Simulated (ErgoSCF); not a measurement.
# InH2F (SMILES [H][In]([H])[F]) at 3 levels

Aim: a comparison of 3 runs (HF/STO-3G, HF/3-21G, UKT2/STO-3G) of InH2F. 

Program for the calculation: ErgoSCF 3.8.

7 further runs of the same task are left out: 2 that didn't finish, 5 set aside as unsound or not needed.

**1. The molecule**

InH2F: 4 atoms, total charge 0, spin state singlet. SMILES: `[H][In]([H])[F]`. Geometry: a GFN2-xTB relaxation, a rough one for these elements and not checked as a minimum.

Bond lengths: In1–F4 1.946 Å, In1–H2 1.693 Å, In1–H3 1.691 Å. Angles: H2–In1–F4 114.4°, H3–In1–F4 114.5°, H2–In1–H3 131.1°.

**2. The energy at HF/STO-3G (run 1)**

File job.ego:

```
# single point, FH2In
set_nthreads("env")
molecule_inline Angstrom
In     0.069180     0.117330    -0.000190
H      1.751200    -0.073770     0.013580
H     -0.891440     1.509340    -0.018860
F     -0.928940    -1.552910     0.005460
EOF
scf.output_mulliken_pop = 1
scf.use_diagonalization = 1
scf.max_number_of_iterations = 120
basis = "STO-3G"
tmpdir = "."
run "HF"
```

The basis set STO-3G is read from a file made from the Basis Set Exchange's data (not shown).

Launch:

```console
ergo job.ego
```

The log of the run:

```text
[...]
INSC SCF_general constructor, number of basis functions: 34
[...]
INSC Energy   1 =      -5881.52896754067
[...]
INDE E_LUMO =          0.21972795674
[...]
INSC Energy  11 =      -5782.05900649203  ( diff     -0.000000000010914 )
[...]
RESC CONVERGED after  11 iterations.
RESC FINAL ENERGY:      -5782.05900649203
[...]
INSC SCF: dipole_moment_x [atomic units] =       0.27655915
INSC SCF: dipole_moment_y [atomic units] =       0.46668524
INSC SCF: dipole_moment_z [atomic units] =      -0.00096759
[...]
```

It took 3.3 s on 1 thread of Arm Neoverse V2, shared host; peak memory 0.26 GiB.

**3. The energy at HF/3-21G (run 2)**

File job.ego:

```
set_nthreads(1)
scf.use_diagonalization = 1
scf.output_mulliken_pop = 1
basis = "3-21G"
tmpdir = "."
scf.max_number_of_iterations = 120
molecule_inline Angstrom
In     0.069180     0.117330    -0.000190
H      1.751200    -0.073770     0.013580
H     -0.891440     1.509340    -0.018860
F     -0.928940    -1.552910     0.005460
EOF
run "HF"
```

The basis set 3-21G is read from a file made from the Basis Set Exchange's data (not shown).

Launch:

```console
ergo < job.ego
```

The log of the run:

```text
[...]
INSC SCF_general constructor, number of basis functions: 44
[...]
INSC Energy   1 =      -4810.28862453565
[...]
INDE E_LUMO =          0.03241819064
[...]
INSC Energy  16 =      -5814.79664899747  ( diff     -0.000000000022737 )
[...]
RESC CONVERGED after  16 iterations.
RESC FINAL ENERGY:      -5814.79664899747
[...]
INSC SCF: dipole_moment_x [atomic units] =       0.52810096
INSC SCF: dipole_moment_y [atomic units] =       0.88973403
INSC SCF: dipole_moment_z [atomic units] =      -0.00237132
[...]
```

Wall time 5.4 s (1 thread of Arm Neoverse V2, shared host); peak memory 0.26 GiB.

**4. The energy at UKT2/STO-3G (run 3)**

File job.ego:

```
# FH2In, KT2
set_nthreads("env")
molecule_inline Angstrom
In     0.069180     0.117330    -0.000190
H      1.751200    -0.073770     0.013580
H     -0.891440     1.509340    -0.018860
F     -0.928940    -1.552910     0.005460
EOF
scf.force_unrestricted = 1
scf.max_number_of_iterations = 150
tmpdir = "."
spin_polarization = 0
basis = "STO-3G"
XC.type = "GC2"
scf.starting_guess_disturbance = 0.05
scf.output_mulliken_pop = 1
run "KT2"
```

The basis set STO-3G is read from a file made from the Basis Set Exchange's data (not shown).

Launch:

```console
ergo job.ego
```

The log of the run:

```text
[...]
INDF Weighted mixed functional:
[...]
INSC Energy   1 =      -5884.64013377495
[...]
INDE PURIFICATION CONVERGED after 48 iterations
[...]
INDE PURIFICATION CONVERGED after 45 iterations
[...]
INDE PURIFICATION CONVERGED after 31 iterations
[...]
INDE E(LUMO) - E(HOMO) <=          0.17807357310 =          4.84562880092 eV
[...]
INSC Energy  29 =      -5801.73821324256  ( diff      0.000000000002728 )
[...]
RESC CONVERGED after  29 iterations.
RESC FINAL ENERGY:      -5801.73821324256
RESC FINAL <S2> =          0.00000000000
[...]
INSC SCF: dipole_moment_x [atomic units] =       0.03819713
INSC SCF: dipole_moment_y [atomic units] =       0.06699078
INSC SCF: dipole_moment_z [atomic units] =       0.00016647
[...]
```

Run time: 7.5 s. Hardware: 1 thread of Arm Neoverse V2, shared host; peak memory 0.26 GiB.

**5. Overview of the runs**

```csv
run,level,solver,iteration cap,energy (Eh),dipole moment (D),wall time
1,HF/STO-3G,diagonalisation,120,-5782.059006,1.38,3.3 s
2,HF/3-21G,diagonalisation,120,-5814.796649,2.63,5.4 s
3,UKT2/STO-3G,purification,150,-5801.738213,0.20,7.5 s
```

**6. Results**

| quantity | value |
| --- | --- |
| run 3: total energy | -5801.73821 Eh |
| run 3: dipole moment | 0.20 D |

The dipole moment (its size) runs from 0.20 D (UKT2/STO-3G) to 2.63 D (HF/3-21G). The two ends differ in method and basis. In runs 1, 3 the basis is minimal, so the values are rough. In runs 1, 2, 3 relativity is left out where basis or elements ask for it. All runs together took 16 s, the longest 7.5 s.
